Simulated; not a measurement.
# Fe started on a Hf site in orthorhombic Pca2_1 HfO2, 96 atoms, charge −2

Wanted: geometry and frontier levels of the defect cell, compared across PBEsol, HSE06 and r²SCAN.

Method: density functional theory, PAW datasets, plane waves.

### 1 The starting cell

96 atoms (31 Hf, 1 Fe, 64 O); a = 10.457 Å, b = 10.035 Å, c = 10.083 Å, α = 90.00°, β = 90.00°, γ = 90.00°. All atoms were shaken off their sites by about 0.02 Å along each axis. Defect site 1: (0.516, 0.634, 0.624).

Steps to follow: (2) PBEsol relaxation at the single k point (¼, ¼, ¼), on 1 × NVIDIA GB200 with 8 threads of Arm Neoverse-V2; (3) HSE06 single point at the single k point (¼, ¼, ¼), on 1 × NVIDIA GB200 with 8 threads of Arm Neoverse-V2; (4) r²SCAN single point at the single k point (¼, ¼, ¼), on 1 × NVIDIA GB200 with 8 threads of Arm Neoverse-V2.

### 2 Relaxation of the positions (PBEsol)

in.yaml reads:

```yaml
crystal:
  lattice:
    - [10.456577, 0.000000, 0.000000]
    - [0.000000, 10.034553, 0.000000]
    - [0.000000, 0.000000, 10.083143]
  atoms:
    - { symbol: Hf, position: [0.016308, 0.134182, 0.124474] }
    - { symbol: Hf, position: [0.013864, 0.129940, 0.623405] }
    - { symbol: Hf, position: [0.014207, 0.630586, 0.127317] }
    - { symbol: Hf, position: [0.016695, 0.633437, 0.623245] }
    - { symbol: Hf, position: [0.515712, 0.131409, 0.124723] }
    - { symbol: Hf, position: [0.515782, 0.135994, 0.621178] }
    - { symbol: Hf, position: [0.516239, 0.636674, 0.124335] }
    - { symbol: Hf, position: [0.485999, 0.363841, 0.374926] }
    - { symbol: Hf, position: [0.485260, 0.364030, 0.873328] }
    - { symbol: Hf, position: [0.481891, 0.867074, 0.377222] }
    - { symbol: Hf, position: [0.483755, 0.862881, 0.875218] }
    - { symbol: Hf, position: [0.987469, 0.365222, 0.373409] }
    - { symbol: Hf, position: [0.984116, 0.366735, 0.869960] }
    - { symbol: Hf, position: [0.985101, 0.867665, 0.374384] }
    - { symbol: Hf, position: [0.979534, 0.866212, 0.872735] }
    - { symbol: Hf, position: [0.264677, 0.364585, 0.125329] }
    - { symbol: Hf, position: [0.265007, 0.366146, 0.625730] }
    - { symbol: Hf, position: [0.266833, 0.865901, 0.123751] }
    - { symbol: Hf, position: [0.265691, 0.867376, 0.622233] }
    - { symbol: Hf, position: [0.763467, 0.366556, 0.123535] }
    - { symbol: Hf, position: [0.765010, 0.366982, 0.625590] }
    - { symbol: Hf, position: [0.764371, 0.870082, 0.122747] }
    - { symbol: Hf, position: [0.767394, 0.866057, 0.623299] }
    - { symbol: Hf, position: [0.232907, 0.138543, 0.375287] }
    - { symbol: Hf, position: [0.232239, 0.129799, 0.874066] }
    - { symbol: Hf, position: [0.234000, 0.636480, 0.373765] }
    - { symbol: Hf, position: [0.232859, 0.633326, 0.876773] }
    - { symbol: Hf, position: [0.733229, 0.135482, 0.375159] }
    - { symbol: Hf, position: [0.733386, 0.131968, 0.878492] }
    - { symbol: Hf, position: [0.736014, 0.636400, 0.373139] }
    - { symbol: Hf, position: [0.735966, 0.634725, 0.876065] }
    - { symbol: Fe, position: [0.520604, 0.632372, 0.623710] }
    - { symbol: O, position: [0.184989, 0.032958, 0.052349] }
    - { symbol: O, position: [0.182274, 0.036795, 0.553915] }
    - { symbol: O, position: [0.184048, 0.536432, 0.053676] }
    - { symbol: O, position: [0.184391, 0.537220, 0.556208] }
    - { symbol: O, position: [0.683357, 0.035236, 0.054428] }
    - { symbol: O, position: [0.683172, 0.036879, 0.557400] }
    - { symbol: O, position: [0.680541, 0.535465, 0.054760] }
    - { symbol: O, position: [0.683188, 0.535703, 0.554126] }
    - { symbol: O, position: [0.315773, 0.465834, 0.305528] }
    - { symbol: O, position: [0.318779, 0.461954, 0.805684] }
    - { symbol: O, position: [0.317624, 0.963741, 0.303699] }
    - { symbol: O, position: [0.314969, 0.962845, 0.806441] }
    - { symbol: O, position: [0.817072, 0.462530, 0.305152] }
    - { symbol: O, position: [0.816430, 0.464338, 0.804381] }
    - { symbol: O, position: [0.817657, 0.959238, 0.302643] }
    - { symbol: O, position: [0.817193, 0.966698, 0.801510] }
    - { symbol: O, position: [0.431923, 0.467695, 0.056170] }
    - { symbol: O, position: [0.433732, 0.462190, 0.552712] }
    - { symbol: O, position: [0.434451, 0.962539, 0.054577] }
    - { symbol: O, position: [0.433730, 0.964845, 0.553857] }
    - { symbol: O, position: [0.934247, 0.463749, 0.056256] }
    - { symbol: O, position: [0.934231, 0.461685, 0.554352] }
    - { symbol: O, position: [0.933446, 0.962976, 0.057129] }
    - { symbol: O, position: [0.934018, 0.964997, 0.555528] }
    - { symbol: O, position: [0.065180, 0.037709, 0.304578] }
    - { symbol: O, position: [0.065780, 0.037827, 0.804504] }
    - { symbol: O, position: [0.068579, 0.534468, 0.306687] }
    - { symbol: O, position: [0.065444, 0.536529, 0.803637] }
    - { symbol: O, position: [0.566290, 0.035632, 0.304369] }
    - { symbol: O, position: [0.564813, 0.036367, 0.804696] }
    - { symbol: O, position: [0.565099, 0.536468, 0.301533] }
    - { symbol: O, position: [0.570021, 0.537389, 0.806706] }
    - { symbol: O, position: [0.384199, 0.229258, 0.249842] }
    - { symbol: O, position: [0.379557, 0.229250, 0.750788] }
    - { symbol: O, position: [0.381534, 0.730150, 0.252885] }
    - { symbol: O, position: [0.383750, 0.731436, 0.749323] }
    - { symbol: O, position: [0.882651, 0.229645, 0.245413] }
    - { symbol: O, position: [0.884803, 0.227747, 0.748248] }
    - { symbol: O, position: [0.884311, 0.728775, 0.250015] }
    - { symbol: O, position: [0.885918, 0.729619, 0.748124] }
    - { symbol: O, position: [0.132503, 0.266908, 0.252555] }
    - { symbol: O, position: [0.132773, 0.268091, 0.751224] }
    - { symbol: O, position: [0.133051, 0.768957, 0.250600] }
    - { symbol: O, position: [0.131369, 0.771017, 0.746994] }
    - { symbol: O, position: [0.632211, 0.268747, 0.248729] }
    - { symbol: O, position: [0.633333, 0.271453, 0.752479] }
    - { symbol: O, position: [0.632637, 0.767479, 0.253667] }
    - { symbol: O, position: [0.635986, 0.772038, 0.750201] }
    - { symbol: O, position: [0.117749, 0.268946, 0.498224] }
    - { symbol: O, position: [0.118558, 0.274202, 0.998765] }
    - { symbol: O, position: [0.115813, 0.766101, 0.499118] }
    - { symbol: O, position: [0.116345, 0.770541, 0.998959] }
    - { symbol: O, position: [0.615092, 0.270157, 0.499052] }
    - { symbol: O, position: [0.615387, 0.272238, 0.999582] }
    - { symbol: O, position: [0.619575, 0.770029, 0.495694] }
    - { symbol: O, position: [0.614083, 0.770730, 0.998160] }
    - { symbol: O, position: [0.368227, 0.227644, 0.496691] }
    - { symbol: O, position: [0.364746, 0.227629, 0.998126] }
    - { symbol: O, position: [0.366223, 0.729855, 0.496652] }
    - { symbol: O, position: [0.365375, 0.731446, 0.000264] }
    - { symbol: O, position: [0.867254, 0.232767, 0.495590] }
    - { symbol: O, position: [0.870068, 0.230298, 0.995162] }
    - { symbol: O, position: [0.868876, 0.730592, 0.498689] }
    - { symbol: O, position: [0.866202, 0.730211, 0.003388] }
  symmetry: { detect: false }
kpoints:
  mp_grid: { grid: [1, 1, 1], shift: [0.25, 0.25, 0.25] }
hamiltonian:
  xc: pbesol
total_charge: -2
scf:
  occupations: { method: fermi_dirac, width: 0.01 }
relax:
  f_tol: 0.03
  max_steps: 80
  escape_saddle: false
  adjacent_minimum: "off"
output:
  forces: true
  eigenvalues: true
  populations: true
  charged_corrections: { epsilon: 28 }
```

Run with:

```sh
> dft run in.yaml --threads 8 --pin off --max-ram 118750MiB --runs-dir r --events-out ev --progress --plain --backend cuda --devices 0, --max-vram 170GiB
```

From the report of the run (the log itself wasn't saved):

| item | value |
| --- | --- |
| plane waves | 20751 |
| k points | 1 |
| bands | 725 |
| electrons | 1208 |
| SCF iterations of the last step | 8 |
| free energy (eV) | -524015.6881 |
| E at zero smearing (eV) | -524015.6881 |
| Fermi energy (eV) | 18.056 |
| largest force (eV/Å) | 0.022 on atom 32 |
| monopole term (eV) | 0.286 |

Wall time 9.3 s (1 × NVIDIA GB200 with 8 threads of Arm Neoverse-V2, shared host); peak host memory 2.1 GiB.

The walk:

| accepted step | energy change (eV) | largest force component (eV/Å) | SCF cycles |
| --- | --- | --- | --- |
| 1 | 0.000 | 2.478 | 15 |
| 2 | -1.664 | 1.941 | 9 |
| 3 | -2.453 | 1.111 | 8 |
| 4 | -2.574 | 0.409 | 7 |
| 5 | -2.593 | 0.191 | 7 |
| 6 | -2.595 | 0.249 | 8 |
| 7 | -2.606 | 0.059 | 7 |
| 8 | -2.607 | 0.021 | 8 |

Largest shifts, less the median shift:

| atom | shift (Å) | dx | dy | dz |
| --- | --- | --- | --- | --- |
| Fe32 | 0.384 | 0.219 | -0.102 | 0.299 |
| O91 | 0.250 | -0.152 | 0.166 | -0.109 |
| O64 | 0.180 | -0.085 | -0.012 | 0.158 |
| Hf8 | 0.141 | -0.030 | 0.108 | 0.086 |
| O50 | 0.132 | 0.051 | 0.065 | 0.103 |
| Hf30 | 0.111 | -0.093 | -0.020 | 0.057 |
| O68 | 0.110 | 0.011 | -0.075 | -0.080 |
| Hf17 | 0.106 | 0.075 | 0.074 | -0.005 |

Neighbours of the placed atom Fe32, before and after:

| atom | before (Å) | after (Å) | own shift (Å) |
| --- | --- | --- | --- |
| O64 | 2.140 | 1.921 | 0.174 |
| O40 | 2.079 | 1.972 | 0.051 |
| O80 | 2.246 | 1.984 | 0.066 |
| O50 | 2.062 | 2.089 | 0.130 |
| O68 | 2.154 | 2.125 | 0.115 |
| O87 | 2.155 | 2.337 | 0.045 |
| O91 | 2.281 | 2.889 | 0.249 |
| Hf31 | 3.398 | 2.959 | 0.077 |

At the single k point (¼, ¼, ¼) the filled levels end at 17.643 eV and the empty ones begin at 18.469 eV, a spacing of 0.83 eV.

### 3 HSE06 single point

in.yaml reads:

```yaml
crystal:
  lattice:
    - [10.456577, 0.000000, 0.000000]
    - [0.000000, 10.034553, 0.000000]
    - [0.000000, 0.000000, 10.083143]
  atoms:
    - { symbol: Hf, position: [0.016673, 0.133298, 0.123285] }
    - { symbol: Hf, position: [0.017012, 0.134367, 0.621768] }
    - { symbol: Hf, position: [0.016862, 0.634065, 0.121983] }
    - { symbol: Hf, position: [0.014519, 0.633291, 0.622479] }
    - { symbol: Hf, position: [0.514919, 0.131643, 0.128110] }
    - { symbol: Hf, position: [0.516491, 0.133740, 0.624674] }
    - { symbol: Hf, position: [0.518038, 0.634037, 0.119892] }
    - { symbol: Hf, position: [0.483423, 0.374474, 0.382988] }
    - { symbol: Hf, position: [0.482794, 0.364137, 0.876621] }
    - { symbol: Hf, position: [0.482845, 0.860997, 0.376880] }
    - { symbol: Hf, position: [0.482665, 0.859710, 0.865424] }
    - { symbol: Hf, position: [0.983533, 0.366573, 0.373585] }
    - { symbol: Hf, position: [0.983995, 0.365235, 0.872723] }
    - { symbol: Hf, position: [0.982246, 0.866505, 0.372607] }
    - { symbol: Hf, position: [0.982917, 0.865405, 0.871797] }
    - { symbol: Hf, position: [0.267341, 0.367363, 0.125625] }
    - { symbol: Hf, position: [0.272538, 0.373434, 0.624774] }
    - { symbol: Hf, position: [0.269206, 0.866988, 0.120922] }
    - { symbol: Hf, position: [0.267019, 0.863355, 0.621718] }
    - { symbol: Hf, position: [0.765847, 0.366101, 0.125995] }
    - { symbol: Hf, position: [0.764620, 0.366998, 0.623488] }
    - { symbol: Hf, position: [0.766237, 0.864264, 0.122373] }
    - { symbol: Hf, position: [0.762384, 0.862599, 0.620762] }
    - { symbol: Hf, position: [0.235335, 0.134607, 0.374045] }
    - { symbol: Hf, position: [0.233747, 0.133504, 0.872400] }
    - { symbol: Hf, position: [0.232669, 0.636631, 0.372469] }
    - { symbol: Hf, position: [0.236309, 0.634457, 0.868973] }
    - { symbol: Hf, position: [0.732633, 0.132995, 0.374480] }
    - { symbol: Hf, position: [0.732579, 0.131953, 0.874759] }
    - { symbol: Hf, position: [0.727471, 0.634319, 0.378344] }
    - { symbol: Hf, position: [0.731479, 0.632440, 0.870514] }
    - { symbol: Fe, position: [0.541869, 0.622156, 0.652939] }
    - { symbol: O, position: [0.182807, 0.035082, 0.052784] }
    - { symbol: O, position: [0.183022, 0.034491, 0.552097] }
    - { symbol: O, position: [0.185456, 0.536841, 0.055123] }
    - { symbol: O, position: [0.183310, 0.537946, 0.554702] }
    - { symbol: O, position: [0.684586, 0.035953, 0.057030] }
    - { symbol: O, position: [0.684633, 0.037163, 0.556547] }
    - { symbol: O, position: [0.686351, 0.536033, 0.056301] }
    - { symbol: O, position: [0.685226, 0.536611, 0.558621] }
    - { symbol: O, position: [0.314190, 0.464948, 0.308011] }
    - { symbol: O, position: [0.313300, 0.459494, 0.810770] }
    - { symbol: O, position: [0.317615, 0.968794, 0.297424] }
    - { symbol: O, position: [0.316201, 0.962276, 0.804532] }
    - { symbol: O, position: [0.814443, 0.463793, 0.307743] }
    - { symbol: O, position: [0.816742, 0.463064, 0.804281] }
    - { symbol: O, position: [0.815339, 0.964444, 0.303212] }
    - { symbol: O, position: [0.814453, 0.962255, 0.806146] }
    - { symbol: O, position: [0.434446, 0.462144, 0.059006] }
    - { symbol: O, position: [0.438906, 0.468624, 0.562509] }
    - { symbol: O, position: [0.435013, 0.963706, 0.051093] }
    - { symbol: O, position: [0.433104, 0.968122, 0.554204] }
    - { symbol: O, position: [0.935039, 0.463161, 0.055334] }
    - { symbol: O, position: [0.934307, 0.462970, 0.554703] }
    - { symbol: O, position: [0.934202, 0.963638, 0.053635] }
    - { symbol: O, position: [0.931768, 0.965050, 0.553513] }
    - { symbol: O, position: [0.065919, 0.036298, 0.304145] }
    - { symbol: O, position: [0.066135, 0.034984, 0.803199] }
    - { symbol: O, position: [0.063761, 0.536071, 0.303005] }
    - { symbol: O, position: [0.065905, 0.535630, 0.804518] }
    - { symbol: O, position: [0.565557, 0.034664, 0.307055] }
    - { symbol: O, position: [0.566384, 0.034088, 0.804076] }
    - { symbol: O, position: [0.565255, 0.536096, 0.301351] }
    - { symbol: O, position: [0.562201, 0.536161, 0.821874] }
    - { symbol: O, position: [0.384973, 0.233746, 0.253160] }
    - { symbol: O, position: [0.383102, 0.227716, 0.751449] }
    - { symbol: O, position: [0.383264, 0.728762, 0.243448] }
    - { symbol: O, position: [0.385137, 0.723910, 0.740901] }
    - { symbol: O, position: [0.884225, 0.229872, 0.249379] }
    - { symbol: O, position: [0.883152, 0.227972, 0.749661] }
    - { symbol: O, position: [0.882540, 0.730094, 0.248110] }
    - { symbol: O, position: [0.882196, 0.729658, 0.747301] }
    - { symbol: O, position: [0.133777, 0.269336, 0.248860] }
    - { symbol: O, position: [0.133429, 0.269813, 0.748361] }
    - { symbol: O, position: [0.132896, 0.772178, 0.247506] }
    - { symbol: O, position: [0.132166, 0.769812, 0.747579] }
    - { symbol: O, position: [0.634698, 0.269397, 0.251742] }
    - { symbol: O, position: [0.633058, 0.270976, 0.751994] }
    - { symbol: O, position: [0.631936, 0.769321, 0.246697] }
    - { symbol: O, position: [0.631523, 0.768016, 0.747841] }
    - { symbol: O, position: [0.117147, 0.270978, 0.498584] }
    - { symbol: O, position: [0.116742, 0.269703, 0.999008] }
    - { symbol: O, position: [0.110084, 0.769058, 0.498795] }
    - { symbol: O, position: [0.118306, 0.770003, 0.996817] }
    - { symbol: O, position: [0.617341, 0.269058, 0.500882] }
    - { symbol: O, position: [0.615710, 0.268226, 0.002438] }
    - { symbol: O, position: [0.618985, 0.774317, 0.496742] }
    - { symbol: O, position: [0.618399, 0.771635, 0.996940] }
    - { symbol: O, position: [0.366379, 0.232355, 0.501986] }
    - { symbol: O, position: [0.365207, 0.228187, 0.002383] }
    - { symbol: O, position: [0.352040, 0.746324, 0.485430] }
    - { symbol: O, position: [0.368696, 0.728987, 0.994731] }
    - { symbol: O, position: [0.866863, 0.230254, 0.499016] }
    - { symbol: O, position: [0.866390, 0.229845, 0.999670] }
    - { symbol: O, position: [0.866253, 0.729165, 0.498153] }
    - { symbol: O, position: [0.867782, 0.728643, 0.997418] }
  symmetry: { detect: false }
kpoints:
  mp_grid: { grid: [1, 1, 1], shift: [0.25, 0.25, 0.25] }
hamiltonian:
  xc: hse06
total_charge: -2
scf:
  occupations: { method: fermi_dirac, width: 0.01 }
output:
  forces: true
  eigenvalues: true
  populations: true
  charged_corrections: { epsilon: 28 }
  eigenstates: { kpoints: [[0.25, 0.25, 0.25]], e_range: [-6.0, 6.0], localisation: true }
```

Run with:

```sh
> dft run in.yaml --threads 8 --pin off --max-ram 118750MiB --runs-dir r --events-out ev --progress --plain --backend cuda --devices 0, --max-vram 170GiB
```

From the report of the run (the log itself wasn't saved):

| item | value |
| --- | --- |
| plane waves | 20751 |
| k points | 1 |
| bands | 725 |
| electrons | 1208 |
| SCF iterations | 36 |
| outer exchange loops | 3 |
| free energy (eV) | -528292.3626 |
| E at zero smearing (eV) | -528292.3626 |
| Fermi energy (eV) | 17.965 |
| largest force (eV/Å) | 0.952 on atom 32 |
| monopole term (eV) | 0.286 |

It took 53 s on 1 × NVIDIA GB200 with 8 threads of Arm Neoverse-V2, shared host; peak host memory 5 GiB.

At the single k point (¼, ¼, ¼) the filled levels end at 16.046 eV and the empty ones begin at 19.885 eV, a spacing of 3.84 eV.

Frontier states and how far they spread:

| level (eV) | spin | filling | atoms sharing it | main element | its share | largest atom |
| --- | --- | --- | --- | --- | --- | --- |
| -0.19 | both | 2.00 | 1.4 | Fe | 0.83 | Fe32 (0.83) |
| -0.09 | both | 2.00 | 1.4 | Fe | 0.84 | Fe32 (0.84) |
| 0.00 | both | 2.00 | 1.5 | Fe | 0.82 | Fe32 (0.82) |
| 3.84 | both | 0.00 | 47.7 | Hf | 0.60 | – |
| 3.91 | both | 0.00 | 49.0 | Hf | 0.61 | – |
| 4.02 | both | 0.00 | 59.1 | Hf | 0.60 | – |
| 4.04 | both | 0.00 | 48.6 | Hf | 0.62 | – |
| 4.08 | both | 0.00 | 56.0 | Hf | 0.60 | – |

On these atoms HSE06 leaves forces up to 0.95 eV/Å (on Fe32), as they were relaxed at another level of theory (and may have been on other k points).

### 4 r²SCAN on the same atoms

Edit in.yaml of step 3 so:

```diff
@@ -106,3 +106,3 @@
 hamiltonian:
-  xc: hse06
+  xc: r2scan
 total_charge: -2
```

Run with:

```sh
> dft run in.yaml --threads 8 --pin off --max-ram 118750MiB --runs-dir r --events-out ev --progress --plain --backend cuda --devices 0, --max-vram 170GiB
```

Only the run's report was kept, not its log:

| item | value |
| --- | --- |
| plane waves | 26847 |
| k points | 1 |
| bands | 725 |
| electrons | 1208 |
| SCF iterations | 12 |
| free energy (eV) | -528754.1528 |
| E at zero smearing (eV) | -528754.1528 |
| Fermi energy (eV) | 18.315 |
| largest force (eV/Å) | 0.674 on atom 32 |
| monopole term (eV) | 0.286 |

Wall time 5.1 s (1 × NVIDIA GB200 with 8 threads of Arm Neoverse-V2, shared host); peak host memory 3.7 GiB.

Spacing of the frontier levels at the single k point (¼, ¼, ¼): 1.92 eV (17.355 to 19.274 eV).

Frontier states and how far they spread:

| level (eV) | spin | filling | atoms sharing it | main element | its share | largest atom |
| --- | --- | --- | --- | --- | --- | --- |
| -0.14 | both | 2.00 | 1.4 | Fe | 0.85 | Fe32 (0.85) |
| -0.05 | both | 2.00 | 1.4 | Fe | 0.83 | Fe32 (0.83) |
| 0.00 | both | 2.00 | 1.4 | Fe | 0.86 | Fe32 (0.86) |
| 1.92 | both | 0.00 | 3.1 | Fe | 0.56 | Fe32 (0.56) |
| 2.08 | both | 0.00 | 10.8 | Hf | 0.42 | Fe32 (0.29) |
| 2.17 | both | 0.00 | 50.5 | Hf | 0.59 | – |
| 2.22 | both | 0.00 | 26.6 | Hf | 0.51 | Fe32 (0.16) |
| 2.29 | both | 0.00 | 53.8 | Hf | 0.60 | – |

On these atoms r²SCAN leaves forces up to 0.67 eV/Å (on Fe32), as they were relaxed at another level of theory (and may have been on other k points).

### 5 What came out

```
             level         time  top filled to lowest empty (eV)
PBEsol, relaxation  9.3 s (GPU)                             0.83
             HSE06   53 s (GPU)                             3.84
            r²SCAN  5.1 s (GPU)                             1.92
```

```
     quantity                             value
   relaxation  8 recorded steps, 2.61 eV gained
largest shift                     0.38 Å (Fe32)
```

The relaxation lowers the energy by 2.61 eV; the largest shift is 0.38 Å (Fe32). At the same k points, PBEsol gives a spacing 3.01 eV smaller and r²SCAN gives a spacing 1.92 eV smaller than the 3.84 eV of HSE06. In a defect cell this spacing can involve defect levels, so it need not be the gap. Exact exchange costs time: HSE06 ran about 10 times as long as r²SCAN on the same kind of device.

No run allows spin polarisation, though the cell holds Fe.
